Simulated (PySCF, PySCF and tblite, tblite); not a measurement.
# C₆H₆F₃N: a path driven as pyramidal inversion, and NMR exchange

Aim: the barrier and rate of pyramidal inversion in C₆H₆F₃N (`FC(F)=C(F)[C@H]1C=CCN1`), and what it does to NMR lines.

Computed with tblite 0.8.0 (tight binding) and PySCF 2.14.0 (DFT, with response routines of our own); each step states its level. Atoms count from 0 throughout.

## (1) The molecule as given

16 atoms, charge 0, multiplicity 1; geometry from: force field or distance geometry start.

Bonds of the start (Å): C1–C3 1.34, C1–F2 1.34, C3–C5 1.51, C3–F4 1.36, C5–C6 1.50, C5–H10 1.10, C5–N9 1.48, C6–C7 1.32, C6–H11 1.08, C7–C8 1.49, C7–H12 1.08, C8–H13 1.09, C8–H14 1.09, C8–N9 1.47, F0–C1 1.36, N9–H15 1.01.

## (2) GFN2-xTB relaxation, start minimum

The job: settings as JSON, then the geometry in Å.

```
{"job": {"xc": "GFN2-xTB", "basis": "xTB", "kind": "relax"}, "charge": 0, "multiplicity": 1}
F      3.707500     0.005300    -0.379300
C      2.385800    -0.319900    -0.350000
F      1.913900    -1.197600    -1.248100
C      1.596800     0.230800     0.578300
F      2.184900     1.087500     1.459900
C      0.120900    -0.034100     0.789200
C     -0.691500     1.169000     0.431600
C     -1.727700     0.828500    -0.318600
C     -1.736500    -0.642200    -0.560100
N     -0.501900    -1.151400     0.046900
H     -0.020700    -0.243500     1.858000
H     -0.484900     2.163800     0.786500
H     -2.495200     1.502900    -0.680700
H     -2.605100    -1.106400    -0.087600
H     -1.769600    -0.853300    -1.630600
H      0.115700    -1.430600    -0.706700
```

The run is started by

```
$ OMP_NUM_THREADS=1 python ens_run.py task.json out
```

The driver reads the study from task.json and runs its stages one after another.

Standard output:

```text
step      E/eV     max force
  0    -896.66223    1.488
  1    -896.74772    1.198
  2    -896.81845    0.787
  3    -896.84591    0.606
  4    -896.86354    0.372
  5    -896.87311    0.219
  6    -896.87818    0.258
  7    -896.88215    0.178
  8    -896.88446    0.136
  9    -896.88647    0.158
 10    -896.88830    0.124
 11    -896.89004    0.093
 12    -896.89130    0.098
 13    -896.89253    0.093
 14    -896.89376    0.114
 15    -896.89495    0.105
 16    -896.89597    0.083
 17    -896.89677    0.062
 18    -896.89739    0.063
 19    -896.89791    0.059
 20    -896.89834    0.045
 21    -896.89865    0.041
 22    -896.89891    0.044
 23    -896.89921    0.045
 24    -896.89962    0.053
 25    -896.90012    0.061
 26    -896.90068    0.060
 27    -896.90135    0.066
 28    -896.90227    0.094
 29    -896.90354    0.109
 30    -896.90519    0.108
 31    -896.90722    0.129
 32    -896.90974    0.148
 33    -896.91304    0.173
 34    -896.91700    0.139
 35    -896.92076    0.149
 36    -896.92419    0.167
 37    -896.92743    0.250
 38    -896.92727    0.352
 39    -896.93551    0.279
 40    -896.94055    0.210
 41    -896.94583    0.245
 42    -896.94891    0.182
 43    -896.95263    0.153
 44    -896.95737    0.200
 45    -896.96169    0.154
 46    -896.96657    0.144
 47    -896.96796    0.233
 48    -896.97158    0.161
 49    -896.97382    0.126
 50    -896.97718    0.075
 51    -896.97778    0.071
 52    -896.97933    0.059
 53    -896.97993    0.059
 54    -896.98072    0.060
 55    -896.98143    0.080
 56    -896.98246    0.079
 57    -896.98342    0.068
 58    -896.98415    0.069
 59    -896.98456    0.065
 60    -896.98486    0.054
 61    -896.98517    0.050
 62    -896.98554    0.048
 63    -896.98592    0.045
 64    -896.98624    0.042
 65    -896.98647    0.036
 66    -896.98664    0.035
 67    -896.98681    0.034
 68    -896.98702    0.029
 69    -896.98723    0.026
 70    -896.98737    0.022
 71    -896.98745    0.022
 72    -896.98752    0.025
 73    -896.98761    0.025
 74    -896.98770    0.018
 75    -896.98774    0.010
 76    -896.98776    0.008
 77    -896.98776    0.007
 78    -896.98777    0.008
 79    -896.98778    0.007
 80    -896.98779    0.005
 81    -896.98779    0.004
 82    -896.98779    0.004
 83    -896.98780    0.004
 84    -896.98780    0.003
 85    -896.98780    0.001
```

The energy fell by 0.326 eV, and the atoms moved 0.47 Å (root mean square).

## (3) Relaxed scan, inversion

The job: settings as JSON, then the geometry in Å.

```
{"job": {"xc": "GFN2-xTB", "basis": "xTB", "coordinate": [["t", [15, 8, 5, 9], 0.3333333333333333], ["t", [8, 5, 15, 9], 0.3333333333333333], ["t", [5, 15, 8, 9], 0.3333333333333333]], "kind": "drive"}, "charge": 0, "multiplicity": 1}
F      3.389295    -0.000090    -0.825424
C      2.099137    -0.118915    -0.540266
F      1.431425    -0.567635    -1.599371
C      1.533241     0.142114     0.631547
F      2.324847     0.592758     1.625254
C      0.068853     0.002639     0.994422
C     -0.711863     1.196878     0.497025
C     -1.578833     0.826700    -0.427648
C     -1.517706    -0.648896    -0.658824
N     -0.631379    -1.120963     0.401476
H      0.040058    -0.074849     2.091596
H     -0.518046     2.185597     0.868104
H     -2.256741     1.459647    -0.969616
H     -2.499794    -1.120841    -0.543777
H     -1.152887    -0.866661    -1.672098
H     -0.027206    -1.878539     0.116189
```

Standard output:

```text
point  coordinate     E/eV
  0    -23.500     -896.96500
  1    -16.000     -896.91957
  2     -8.200     -896.87560
  3     -0.200     -896.84937
  4      7.800     -896.85109
  5     15.700     -896.87651
  6     23.300     -896.91327
  7     30.500     -896.93685
```

The highest point is number 3, 2.7 kcal/mol above the first.

## (4) Nudged elastic band, leg 1

The job, as its differences from that of step 3:

```diff
@@ -1,2 +1,2 @@
-{"job": {"xc": "GFN2-xTB", "basis": "xTB", "coordinate": [["t", [15, 8, 5, 9], 0.3333333333333333], ["t", [8, 5, 15, 9], 0.3333333333333333], ["t", [5, 15, 8, 9], 0.3333333333333333]], "kind": "drive"}, "charge": 0, "multiplicity": 1}
+{"job": {"xc": "GFN2-xTB", "basis": "xTB", "kind": "neb"}, "charge": 0, "multiplicity": 1}
 F      3.389295    -0.000090    -0.825424
```

Standard output:

```text
image   E - E0 / eV
  0       0.0000
  1       0.0636
  2       0.1412
  3       0.0580
  4       0.0441
  5       0.0387
  6       0.0361
```

Hardware: 1 thread of Arm Neoverse V1, shared host.

The highest point is number 2, 3.3 kcal/mol above the first.

## (5) Saddle search, leg 1

The job: settings as JSON, then the geometry in Å.

```
{"job": {"xc": "GFN2-xTB", "basis": "xTB", "kind": "saddle"}, "charge": 0, "multiplicity": 1}
F      3.446371     0.043108    -0.810136
C      2.152766    -0.084864    -0.536789
F      1.501486    -0.525547    -1.604760
C      1.576512     0.175361     0.629320
F      2.344522     0.628444     1.640715
C      0.100957    -0.007864     0.950905
C     -0.704190     1.183317     0.488182
C     -1.586217     0.823348    -0.427564
C     -1.523756    -0.646395    -0.695978
N     -0.489420    -1.072212     0.208304
H      0.045518    -0.135670     2.046714
H     -0.523163     2.166787     0.879936
H     -2.281258     1.463506    -0.938520
H     -2.489467    -1.133058    -0.492726
H     -1.259216    -0.844066    -1.746238
H     -0.311445    -2.034195     0.408636
```

Standard output:

```text
step      E/eV     max force
  0    -896.84663   0.0496
  1    -896.84872   0.0767
  2    -896.84949   0.0880
  3    -896.85000   0.0369
  4    -896.84989   0.1711
  5    -896.85022   0.0460
  6    -896.85055   0.0065
  7    -896.85070   0.0470
  8    -896.85065   0.0058
  9    -896.85075   0.0153
 10    -896.85082   0.0188
 11    -896.85085   0.0059
 12    -896.85086   0.0022
lowest wavenumbers (cm-1): -502.6 22.6 90.0 114.6 159.8 214.2
```

Point group C1; 1 imaginary mode, 503i cm⁻¹, carried by H15, N9. Steps downhill from it reached both ends.

## (6) Shieldings, start: PBE0/pcSseg-1

The job: settings as JSON, then the geometry in Å.

```
{"job": {"kind": "nmr", "xc": "PBE0", "basis": "pcSseg-1", "pop": false}, "charge": 0, "multiplicity": 1}
F      3.389295    -0.000090    -0.825424
C      2.099137    -0.118915    -0.540266
F      1.431425    -0.567635    -1.599371
C      1.533241     0.142114     0.631547
F      2.324847     0.592758     1.625254
C      0.068853     0.002639     0.994422
C     -0.711863     1.196878     0.497025
C     -1.578833     0.826700    -0.427648
C     -1.517706    -0.648896    -0.658824
N     -0.631379    -1.120963     0.401476
H      0.040058    -0.074849     2.091596
H     -0.518046     2.185597     0.868104
H     -2.256741     1.459647    -0.969616
H     -2.499794    -1.120841    -0.543777
H     -1.152887    -0.866661    -1.672098
H     -0.027206    -1.878539     0.116189
```

Standard output:

```text
coarse grid: 14560 points
cycle   1  E = -585.5866984035  dE =  1.761e+00  |g| = 7.792e-01  |ddm| = 3.769e+00
cycle   2  E = -585.4655969581  dE =  1.211e-01  |g| = 1.167e+00  |ddm| = 1.341e+00
cycle   3  E = -585.6955001809  dE = -2.299e-01  |g| = 8.400e-02  |ddm| = 8.319e-01
cycle   4  E = -585.6963826846  dE = -8.825e-04  |g| = 4.853e-02  |ddm| = 1.017e-01
cycle   5  E = -585.6968167989  dE = -4.341e-04  |g| = 9.493e-03  |ddm| = 4.824e-02
cycle   6  E = -585.6968289632  dE = -1.216e-05  |g| = 4.466e-03  |ddm| = 1.020e-02
cycle   7  E = -585.6968332676  dE = -4.304e-06  |g| = 6.796e-04  |ddm| = 4.167e-03
final grid: 145288 points
cycle   8  E = -585.7741318348  dE = -5.211e-05  |g| = 8.540e-03  |ddm| = 3.533e-02
cycle   9  E = -585.7741187240  dE =  1.311e-05  |g| = 1.218e-02  |ddm| = 1.756e-02
cycle  10  E = -585.7741481545  dE = -2.943e-05  |g| = 1.323e-03  |ddm| = 1.006e-02
cycle  11  E = -585.7741484718  dE = -3.173e-07  |g| = 4.368e-04  |ddm| = 1.281e-03
cycle  12  E = -585.7741485119  dE = -4.012e-08  |g| = 1.588e-04  |ddm| = 4.882e-04
cycle  13  E = -585.7741485172  dE = -5.325e-09  |g| = 4.418e-05  |ddm| = 1.651e-04
cycle  14  E = -585.7741485176  dE = -3.949e-10  |g| = 8.454e-06  |ddm| = 4.153e-05
converged SCF energy = -585.7741485176

GIAO shielding tensors (ppm)
atom      isotropic    diamagn.    paramagn.     s11        s22        s33       span
  0 F      273.845     468.426    -194.581    258.730    273.267    289.538     30.808
  1 C       17.739     249.701    -231.962    -38.682     34.373     57.526     96.208
  2 F      294.800     476.791    -181.991    264.106    296.499    323.793     59.687
  3 C       42.562     256.261    -213.699     11.538     32.568     83.581     72.043
  4 F      352.244     470.755    -118.511    290.321    376.481    389.929     99.607
  5 C      117.427     242.885    -125.457    103.270    111.505    137.506     34.236
  6 C       51.851     253.845    -201.994    -55.919     71.663    139.809    195.728
  7 C       49.946     255.288    -205.341    -56.636     62.571    143.904    200.540
  8 C      128.592     244.712    -116.120    103.255    125.837    156.683     53.428
  9 N      219.919     322.155    -102.236    152.929    221.042    285.785    132.856
 10 H       26.594      28.929      -2.335     22.127     25.787     31.868      9.741
 11 H       25.694      31.206      -5.512     23.785     26.013     27.285      3.499
 12 H       25.639      30.501      -4.862     24.405     24.902     27.609      3.204
 13 H       27.544      27.693      -0.149     22.469     25.591     34.572     12.103
 14 H       27.501      29.699      -2.198     23.207     26.787     32.509      9.302
 15 H       31.159      33.874      -2.715     23.932     30.049     39.495     15.563
```

Run time: 29 s. Hardware: 1 thread of Arm Neoverse V1, shared host; peak memory 0.89 GiB.

In short: HOMO -6.58 eV, LUMO -0.05 eV; dipole 1.62 D.

## (7) Shieldings, saddle of leg 1: PBE0/pcSseg-1

The job: settings as JSON, then the geometry in Å.

```
{"job": {"kind": "nmr", "xc": "PBE0", "basis": "pcSseg-1", "pop": false}, "charge": 0, "multiplicity": 1}
F      3.430440     0.107253    -0.822916
C      2.132782     0.037786    -0.549705
F      1.434077    -0.129638    -1.664916
C      1.583348     0.112728     0.654989
F      2.391015     0.290947     1.720107
C      0.096456    -0.003497     0.962270
C     -0.664192     1.179599     0.414771
C     -1.551136     0.793170    -0.485218
C     -1.534782    -0.691385    -0.661470
N     -0.534675    -1.092560     0.290357
H      0.026949    -0.065879     2.062141
H     -0.452645     2.179930     0.743218
H     -2.219970     1.423032    -1.041891
H     -2.518207    -1.132305    -0.440742
H     -1.268012    -0.960740    -1.695247
H     -0.351446    -2.048442     0.514256
```

Standard output:

```text
coarse grid: 14560 points
cycle   1  E = -585.5859939885  dE =  1.803e+00  |g| = 7.738e-01  |ddm| = 3.797e+00
cycle   2  E = -585.4700703096  dE =  1.159e-01  |g| = 1.151e+00  |ddm| = 1.302e+00
cycle   3  E = -585.6926145086  dE = -2.225e-01  |g| = 8.207e-02  |ddm| = 8.164e-01
cycle   4  E = -585.6934553656  dE = -8.409e-04  |g| = 4.913e-02  |ddm| = 1.046e-01
cycle   5  E = -585.6939207015  dE = -4.653e-04  |g| = 9.111e-03  |ddm| = 4.859e-02
cycle   6  E = -585.6939327600  dE = -1.206e-05  |g| = 4.042e-03  |ddm| = 9.570e-03
cycle   7  E = -585.6939362370  dE = -3.477e-06  |g| = 5.274e-04  |ddm| = 3.518e-03
final grid: 145288 points
cycle   8  E = -585.7712104652  dE = -5.120e-05  |g| = 8.488e-03  |ddm| = 3.588e-02
cycle   9  E = -585.7711986323  dE =  1.183e-05  |g| = 1.191e-02  |ddm| = 1.691e-02
cycle  10  E = -585.7712265930  dE = -2.796e-05  |g| = 1.149e-03  |ddm| = 9.515e-03
cycle  11  E = -585.7712268204  dE = -2.274e-07  |g| = 3.545e-04  |ddm| = 1.052e-03
cycle  12  E = -585.7712268429  dE = -2.254e-08  |g| = 1.386e-04  |ddm| = 3.800e-04
cycle  13  E = -585.7712268471  dE = -4.219e-09  |g| = 4.456e-05  |ddm| = 1.551e-04
cycle  14  E = -585.7712268476  dE = -4.393e-10  |g| = 8.617e-06  |ddm| = 4.212e-05
converged SCF energy = -585.7712268476

GIAO shielding tensors (ppm)
atom      isotropic    diamagn.    paramagn.     s11        s22        s33       span
  0 F      273.659     468.179    -194.520    256.634    271.148    293.195     36.561
  1 C       17.992     249.309    -231.317    -38.338     34.509     57.804     96.142
  2 F      290.625     476.318    -185.693    269.608    287.998    314.270     44.662
  3 C       41.443     255.866    -214.423     12.265     28.221     83.844     71.579
  4 F      351.867     470.419    -118.552    293.309    377.923    384.371     91.063
  5 C      118.245     242.106    -123.861    104.430    116.444    133.860     29.431
  6 C       53.083     253.492    -200.409    -52.796     72.765    139.281    192.077
  7 C       49.724     255.060    -205.336    -57.647     61.131    145.689    203.336
  8 C      129.702     243.037    -113.335    109.580    123.736    155.789     46.208
  9 N      234.266     324.713     -90.447    155.982    244.592    302.224    146.242
 10 H       26.381      28.867      -2.486     22.104     25.435     31.603      9.499
 11 H       25.784      31.199      -5.415     23.859     26.173     27.320      3.461
 12 H       25.575      30.385      -4.811     24.206     24.919     27.599      3.394
 13 H       27.288      27.350      -0.062     22.312     25.235     34.317     12.005
 14 H       27.262      28.731      -1.469     22.548     26.009     33.229     10.680
 15 H       31.364      33.793      -2.430     22.123     30.030     41.939     19.817
```

It took 29 s on 1 thread of Arm Neoverse V1, shared host; peak memory 1 GiB.

Key values: HOMO -6.18 eV, LUMO 0.15 eV; dipole 2.32 D.

## (8) Shieldings, end: PBE0/pcSseg-1

The job: settings as JSON, then the geometry in Å.

```
{"job": {"kind": "nmr", "xc": "PBE0", "basis": "pcSseg-1", "pop": false}, "charge": 0, "multiplicity": 1}
F      3.409108     0.200574    -0.883503
C      2.115768     0.127369    -0.596745
F      1.396128     0.118775    -1.708746
C      1.594248     0.076771     0.621495
F      2.429792     0.110332     1.679113
C      0.119871    -0.028153     0.949215
C     -0.646862     1.153281     0.402744
C     -1.517359     0.755528    -0.506636
C     -1.460287    -0.729812    -0.688512
N     -0.468625    -1.189071     0.285083
H      0.060550    -0.085799     2.043729
H     -0.452050     2.152962     0.742390
H     -2.191030     1.370445    -1.073623
H     -2.438201    -1.197361    -0.537485
H     -1.120512    -0.977237    -1.701893
H     -0.860110    -1.843958     0.946700
```

Standard output:

```text
coarse grid: 14560 points
cycle   1  E = -585.5890235464  dE =  1.752e+00  |g| = 7.680e-01  |ddm| = 3.773e+00
cycle   2  E = -585.4840093889  dE =  1.050e-01  |g| = 1.125e+00  |ddm| = 1.311e+00
cycle   3  E = -585.6941443947  dE = -2.101e-01  |g| = 9.053e-02  |ddm| = 8.023e-01
cycle   4  E = -585.6952806531  dE = -1.136e-03  |g| = 4.805e-02  |ddm| = 1.177e-01
cycle   5  E = -585.6957294842  dE = -4.488e-04  |g| = 1.026e-02  |ddm| = 4.891e-02
cycle   6  E = -585.6957452413  dE = -1.576e-05  |g| = 4.203e-03  |ddm| = 1.045e-02
cycle   7  E = -585.6957489794  dE = -3.738e-06  |g| = 5.961e-04  |ddm| = 3.672e-03
final grid: 145288 points
cycle   8  E = -585.7730189062  dE = -5.389e-05  |g| = 8.877e-03  |ddm| = 3.648e-02
cycle   9  E = -585.7730058095  dE =  1.310e-05  |g| = 1.252e-02  |ddm| = 1.730e-02
cycle  10  E = -585.7730363107  dE = -3.050e-05  |g| = 1.179e-03  |ddm| = 9.803e-03
cycle  11  E = -585.7730365531  dE = -2.424e-07  |g| = 3.771e-04  |ddm| = 1.097e-03
cycle  12  E = -585.7730365793  dE = -2.614e-08  |g| = 1.417e-04  |ddm| = 4.039e-04
cycle  13  E = -585.7730365836  dE = -4.387e-09  |g| = 4.736e-05  |ddm| = 1.571e-04
cycle  14  E = -585.7730365841  dE = -4.954e-10  |g| = 7.921e-06  |ddm| = 4.397e-05
converged SCF energy = -585.7730365841

GIAO shielding tensors (ppm)
atom      isotropic    diamagn.    paramagn.     s11        s22        s33       span
  0 F      275.152     467.979    -192.827    259.735    272.557    293.163     33.428
  1 C       18.205     249.079    -230.874    -37.682     34.310     57.988     95.670
  2 F      290.609     475.974    -185.365    265.465    291.334    315.027     49.562
  3 C       40.367     254.352    -213.985     11.073     26.780     83.247     72.174
  4 F      350.017     469.772    -119.755    292.815    374.420    382.817     90.002
  5 C      116.405     244.560    -128.156     92.614    121.576    135.024     42.411
  6 C       53.793     253.422    -199.630    -52.036     75.184    138.230    190.265
  7 C       48.226     255.403    -207.177    -59.397     61.734    142.341    201.739
  8 C      127.088     243.555    -116.467     94.753    129.831    156.682     61.929
  9 N      218.650     318.321     -99.671    163.850    227.839    264.261    100.412
 10 H       26.774      30.114      -3.340     23.383     25.676     31.263      7.881
 11 H       25.811      31.548      -5.737     23.846     26.173     27.415      3.569
 12 H       25.592      30.682      -5.090     24.187     24.911     27.679      3.492
 13 H       27.640      28.341      -0.701     23.196     25.757     33.967     10.771
 14 H       27.445      28.696      -1.251     23.117     26.064     33.155     10.039
 15 H       30.212      32.229      -2.017     20.652     29.114     40.870     20.218
```

Wall time 30 s (1 thread of Arm Neoverse V1, shared host); peak memory 0.94 GiB.

Key values: HOMO -6.67 eV, LUMO 0.12 eV; dipole 3.15 D.

## (9) Barriers, rates and exchange

The job: settings as JSON, then the geometry in Å.

```
{"job": {"smiles": "FC(F)=C(F)C1C=CCN1", "charge": 0, "mult": 1, "motion": "inversion", "what": "nitrogen in a ring", "atoms": [9], "drives": [{"terms": [["t", [15, 8, 5, 9], 0.3333333333333333], ["t", [8, 5, 15, 9], 0.3333333333333333], ["t", [5, 15, 8, 9], 0.3333333333333333]], "neg": true, "n": 8}], "study": "path", "level": {"kind": "nmr", "xc": "PBE0", "basis": "pcSseg-1"}, "fields": [270, 800, 900], "first": 4, "seed": 575, "kind": "path"}, "charge": 0, "multiplicity": 1}
F      3.389295    -0.000090    -0.825424
C      2.099137    -0.118915    -0.540266
F      1.431425    -0.567635    -1.599371
C      1.533241     0.142114     0.631547
F      2.324847     0.592758     1.625254
C      0.068853     0.002639     0.994422
C     -0.711863     1.196878     0.497025
C     -1.578833     0.826700    -0.427648
C     -1.517706    -0.648896    -0.658824
N     -0.631379    -1.120963     0.401476
H      0.040058    -0.074849     2.091596
H     -0.518046     2.185597     0.868104
H     -2.256741     1.459647    -0.969616
H     -2.499794    -1.120841    -0.543777
H     -1.152887    -0.866661    -1.672098
H     -0.027206    -1.878539     0.116189
```

Standard output:

```text
stationary points (kcal/mol above the start)
  n  kind          group   xTB      DFT    lowest mode
  0  minimum      C1       0.00     0.00      19.1
  1  saddle       C1       3.16     1.91    -502.6
  2  minimum      C1       0.83     0.72      29.6

GFN2-xTB energies: T/K, barrier G, reaction G (kcal/mol), k forward, k back (1/s)
 150.00     2.16     0.85   2.21e+09   3.77e+10
 200.00     2.17     0.85   1.76e+10   1.48e+11
 250.00     2.19     0.85   6.33e+10   3.52e+11
 298.15     2.22     0.86   1.47e+11   6.32e+11
 350.00     2.25     0.88   2.86e+11   1.01e+12
 400.00     2.30     0.89   4.64e+11   1.43e+12
 500.00     2.41     0.94   9.21e+11   2.37e+12

PBE0/pcSseg-1 + D3(BJ) energies: T/K, barrier G, reaction G (kcal/mol), k forward, k back (1/s)
 150.00     0.91     0.74   1.46e+11   1.73e+12
 200.00     0.92     0.74   4.08e+11   2.61e+12
 250.00     0.94     0.74   7.83e+11    3.5e+12
 298.15     0.97     0.75   1.22e+12   4.34e+12
 350.00     1.00     0.77   1.73e+12   5.21e+12
 400.00     1.05     0.79   2.23e+12   6.01e+12
 500.00     1.16     0.83   3.24e+12   7.47e+12
```

Barriers by level (kcal/mol; entropies in cal/(mol K)). Zero-point and thermal terms come from xTB in every row. ΔG‡ leaves symmetry out; the rate counts one path; effective ΔG‡, where given, is the barrier that would give that rate by Eyring's equation alone:

```tsv
level	ΔE‡	with zero-point	ΔH‡	ΔS‡	ΔG‡ (298 K)	ΔE of reaction	k at 298 K (1/s)	effective ΔG‡
GFN2-xTB	3.16	2.16	2.09	-0.4	2.22	0.83	1.5e+11	2.22
PBE0/pcSseg-1 + D3(BJ)	1.91	0.91	0.84	-0.4	0.97	0.73	1.2e+12	0.97
```

Sites that the driver pairs across this motion, and where their lines would merge (no couplings; faster rotations or exchange between molecules can average them sooner):

```tsv
nucleus	sites: shielding (ppm)	proton frequency (MHz)	spread (Hz)	coalescence (K)	lines at 298 K
19F	F2: 294.8; F2 (end): 290.6	900	3550	below 40	–
19F	F4: 352.2; F4 (end): 350.0	900	1886	below 40	–
19F	F0: 273.8; F0 (end): 275.2	900	1107	below 40	–
1H	H15: 31.16; H15 (end): 30.21	900	852	below 40	–
13C	C3: 42.6; C3 (end): 40.4	900	497	below 40	–
13C	C6: 51.9; C6 (end): 53.8	900	440	below 40	–
13C	C7: 49.9; C7 (end): 48.2	900	389	below 40	–
13C	C8: 128.6; C8 (end): 127.1	900	340	below 40	–
```

Rows that set an atom against itself at the end compare its shielding in the two forms.

(Continued in part 2 of 2.)
